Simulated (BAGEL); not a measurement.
# B3LYP/cc-pVDZ (density fitting with qzvpp-jkfit) run of CuNH4S (Cu(NH3)(SH))

Aim: the energy change on altering one bond length of CuNH4S (Cu(NH3)(SH)) at B3LYP/cc-pVDZ (density fitting with qzvpp-jkfit), from 2 runs. 

The calculation is run with BAGEL 1.2.2.

5 further runs of the same task are left out: 4 that didn't finish, 1 set aside as unsound or not needed.

## (1) The molecule

The species is CuNH4S (7 atoms), meant as a singlet with charge 0. SMILES: `[NH3]->[Cu][SH]`. The shape comes from GFN2-xTB, which is rough for such elements, and wasn't checked as a minimum. This is one conformer, not always the lowest.

Bond lengths: Cu1–N2 1.922 Å, Cu1–S6 2.154 Å, N2–H3 1.016 Å, N2–H4 1.017 Å, N2–H5 1.017 Å, S6–H7 1.322 Å. Angles: N2–Cu1–S6 176.3°, Cu1–N2–H3 108.4°, Cu1–N2–H4 109.9°, Cu1–N2–H5 110.0°, Cu1–S6–H7 96.6°, H3–N2–H4 109.5°, H3–N2–H5 109.4°, H4–N2–H5 109.6°.

## (2) A single-point energy at B3LYP/cc-pVDZ (density fitting with qzvpp-jkfit)

calc.json reads:

```json
{ "bagel": [

{
  "title": "molecule",
  "basis": "cc-pvdz.json",
  "df_basis": "qzvpp-jkfit",
  "angstrom": "true",
  "geometry": [
    { "atom": "Cu", "xyz": [    0.124220,    0.057130,   -0.597190 ] },
    { "atom": "N", "xyz": [    0.150950,    0.051870,    1.324490 ] },
    { "atom": "H", "xyz": [    1.020680,    0.476340,    1.635230 ] },
    { "atom": "H", "xyz": [    0.098490,   -0.903470,    1.668650 ] },
    { "atom": "H", "xyz": [   -0.634620,    0.587300,    1.685380 ] },
    { "atom": "S", "xyz": [    0.223510,    0.112160,   -2.748300 ] },
    { "atom": "H", "xyz": [   -0.983220,   -0.381330,   -2.968250 ] }
  ]
},
{ "title": "ks", "xc_func": "b3lyp" },
{ "title": "print", "file": "orbitals.molden", "orbitals": "true" }

]}
```

The basis set cc-pVDZ is read from a file made from the Basis Set Exchange's data (not shown).

Command:

```bash
$ BAGEL_NUM_THREADS=1 BAGEL calc.json > calc.out
```

The log of the run:

```text
* using 1 threads per process

  ===============================================================
  ===============================================================

  *** Geometry ***

  { "atom" : "Cu", "xyz" : [      0.234742,      0.107960,     -1.128526 ] },
  { "atom" : "N", "xyz" : [      0.285254,      0.098020,      2.502923 ] },
  { "atom" : "H", "xyz" : [      1.928806,      0.900152,      3.090137 ] },
  { "atom" : "H", "xyz" : [      0.186119,     -1.707311,      3.153291 ] },
  { "atom" : "H", "xyz" : [     -1.199258,      1.109836,      3.184907 ] },
  { "atom" : "S", "xyz" : [      0.422373,      0.211952,     -5.193534 ] },
  { "atom" : "H", "xyz" : [     -1.858017,     -0.720609,     -5.609180 ] },

  Number of auxiliary basis functions:      541

  Since a DF basis is specified, we compute 2- and 3-index integrals:
    o Being stored without compression. Storage requirement is 0.039 GB

  Number of basis functions:       95
  Number of electrons      :       56

    * METHOD: MOLECULE                             0.40

  *** Kohn-Sham DFT ***

    * Removing 11668 points whose weight is below 1.00e-10
    * Grid points: 92674

  === Nuclear Repulsion ===
   234.0348012858

       - DIIS with orbital gradients will be used.

  === KS iteration (b3lyp / cc-pvdz.json) ===
      0      -1888.58206958          0.12127041           0.42
      1      -1897.27100746          0.20861692           0.40
      2      -1709.18160622          0.16565464           0.41
      3      -1857.97509199          0.16451754           0.42
      4      -2064.08127881          0.13570188           0.42
      5      -2093.45364675          0.04412669           0.42
      6      -2090.52111501          0.08395383           0.42
      7      -2068.64428680          0.20500721           0.41
      8      -2095.23412100          0.03642258           0.41
      9      -2095.73187935          0.02450890           0.41
     10      -2096.01831469          0.00815135           0.42
     11      -2096.04134706          0.00421106           0.41
     12      -2096.05598909          0.00110461           0.40
     13      -2096.05660702          0.00019175           0.41
     14      -2096.05661759          0.00012604           0.41
     15      -2096.05662484          0.00004307           0.41
     16      -2096.05662631          0.00000529           0.41
     17      -2096.05662631          0.00000628           0.41
     18      -2096.05662632          0.00000161           0.42
     19      -2096.05662633          0.00000058           0.41
     20      -2096.05662633          0.00000016           0.40
     21      -2096.05662633          0.00000002           0.41
     22      -2096.05662633          0.00000002           0.41
     23      -2096.05662633          0.00000001           0.41
    * SCF iteration converged.

    * Permanent dipole moment:
           (    0.270020,     0.135372,    -3.136008) a.u.

    * METHOD: KS                                  10.51

    * METHOD: PRINT                                0.02

  ===============================================================
```

Run time: 11 s. Hardware: 1 thread of Arm Neoverse V1, shared host; peak memory 0.45 GiB.

## (3) The distorted shape

input.json reads:

```json
{ "bagel" : [

{
  "title" : "molecule",
  "basis" : "cc-pvdz.json",
  "df_basis" : "qzvpp-jkfit",
  "angstrom" : "true",
  "geometry" : [
    { "atom" : "Cu", "xyz" : [       0.102836,       0.061338,      -2.134562 ] },
    { "atom" : "N", "xyz" : [       0.150950,       0.051870,       1.324490 ] },
    { "atom" : "H", "xyz" : [       1.020680,       0.476340,       1.635230 ] },
    { "atom" : "H", "xyz" : [       0.098490,      -0.903470,       1.668650 ] },
    { "atom" : "H", "xyz" : [      -0.634620,       0.587300,       1.685380 ] },
    { "atom" : "S", "xyz" : [       0.202126,       0.116368,      -4.285672 ] },
    { "atom" : "H", "xyz" : [      -1.004604,      -0.377122,      -4.505622 ] }
  ]
},

{
  "title" : "ks",
  "xc_func" : "b3lyp"
},

{
  "title" : "print",
  "file" : "orbitals.molden",
  "orbitals" : "true"
}

]}
```

The basis set cc-pVDZ is read from a file made from the Basis Set Exchange's data (not shown).

Command:

```bash
$ BAGEL_NUM_THREADS=1 BAGEL input.json > input.out
```

The log of the run:

```text
* using 1 threads per process

  ===============================================================
  ===============================================================

  *** Geometry ***

  { "atom" : "Cu", "xyz" : [      0.194332,      0.115912,     -4.033738 ] },
  { "atom" : "N", "xyz" : [      0.285254,      0.098020,      2.502923 ] },
  { "atom" : "H", "xyz" : [      1.928806,      0.900152,      3.090137 ] },
  { "atom" : "H", "xyz" : [      0.186119,     -1.707311,      3.153291 ] },
  { "atom" : "H", "xyz" : [     -1.199258,      1.109836,      3.184907 ] },
  { "atom" : "S", "xyz" : [      0.381963,      0.219904,     -8.098746 ] },
  { "atom" : "H", "xyz" : [     -1.898426,     -0.712657,     -8.514392 ] },

  Number of auxiliary basis functions:      541

  Since a DF basis is specified, we compute 2- and 3-index integrals:
    o Being stored without compression. Storage requirement is 0.039 GB

  Number of basis functions:       95
  Number of electrons      :       56

    * METHOD: MOLECULE                             0.41

  *** Kohn-Sham DFT ***

    * Removing 10271 points whose weight is below 1.00e-10
    * Grid points: 94071

  === Nuclear Repulsion ===
   196.5150063640

       - DIIS with orbital gradients will be used.

  === KS iteration (b3lyp / cc-pvdz.json) ===
      0      -1880.28677340          0.12205461           0.45
      1      -1830.38107199          0.18857172           0.44
      2      -1793.07231955          0.19592567           0.43
      3      -2055.48530132          0.09128916           0.40
      4      -2069.71696535          0.08690159           0.40
      5      -2073.43897146          0.06754260           0.43
      6      -2093.96241365          0.06502478           0.43
      7      -2052.46499076          0.18299827           0.41
      8      -2063.71952161          0.15971090           0.40
      9      -2095.67824103          0.02444128           0.40
     10      -2093.53706914          0.04077004           0.39
     11      -2094.05737847          0.04728712           0.40
     12      -2095.99627163          0.00527711           0.40
     13      -2096.01006888          0.00115334           0.39
     14      -2096.01092988          0.00049381           0.40
     15      -2096.01108921          0.00013471           0.40
     16      -2096.01110140          0.00004686           0.40
     17      -2096.01110228          0.00004580           0.40
     18      -2096.01110334          0.00001706           0.41
     19      -2096.01110343          0.00000407           0.40
     20      -2096.01110345          0.00000252           0.41
     21      -2096.01110345          0.00000107           0.41
     22      -2096.01110345          0.00000075           0.41
     23      -2096.01110345          0.00000006           0.42
     24      -2096.01110345          0.00000004           0.43
     25      -2096.01110345          0.00000002           0.43
     26      -2096.01110345          0.00000001           0.42
     27      -2096.01110345          0.00000000           0.41
    * SCF iteration converged.

    * Permanent dipole moment:
           (    0.279146,     0.133460,    -2.527841) a.u.

    * METHOD: KS                                  12.12

    * METHOD: PRINT                                0.02

  ===============================================================
```

Run time: 13 s. Hardware: 1 thread of Arm Neoverse V1, shared host; peak memory 0.46 GiB.

## (4) Results

At B3LYP/cc-pVDZ (density fitting with qzvpp-jkfit):

```
                                                          quantity           value
                                         first shape: total energy  -2096.05663 Eh
                                        first shape: dipole moment          8.01 D
                                          first shape: HOMO energy        -5.08 eV
                                          first shape: LUMO energy        -0.93 eV
                                        first shape: HOMO–LUMO gap         4.15 eV
                                     distorted shape: total energy  -2096.01110 Eh
                                    distorted shape: dipole moment          6.47 D
                                      distorted shape: HOMO energy        -5.59 eV
                                      distorted shape: LUMO energy        -2.02 eV
                                    distorted shape: HOMO–LUMO gap         3.57 eV
energy change with the Cu1–N2 bond stretched from 1.922 to 3.459 Å        1.239 eV
```

What this shows: With the Cu1–N2 bond stretched from 1.922 to 3.459 Å the energy rises by 1.24 eV (29 kcal/mol). The first shape isn't relaxed at this level, so the change isn't measured from a minimum. 
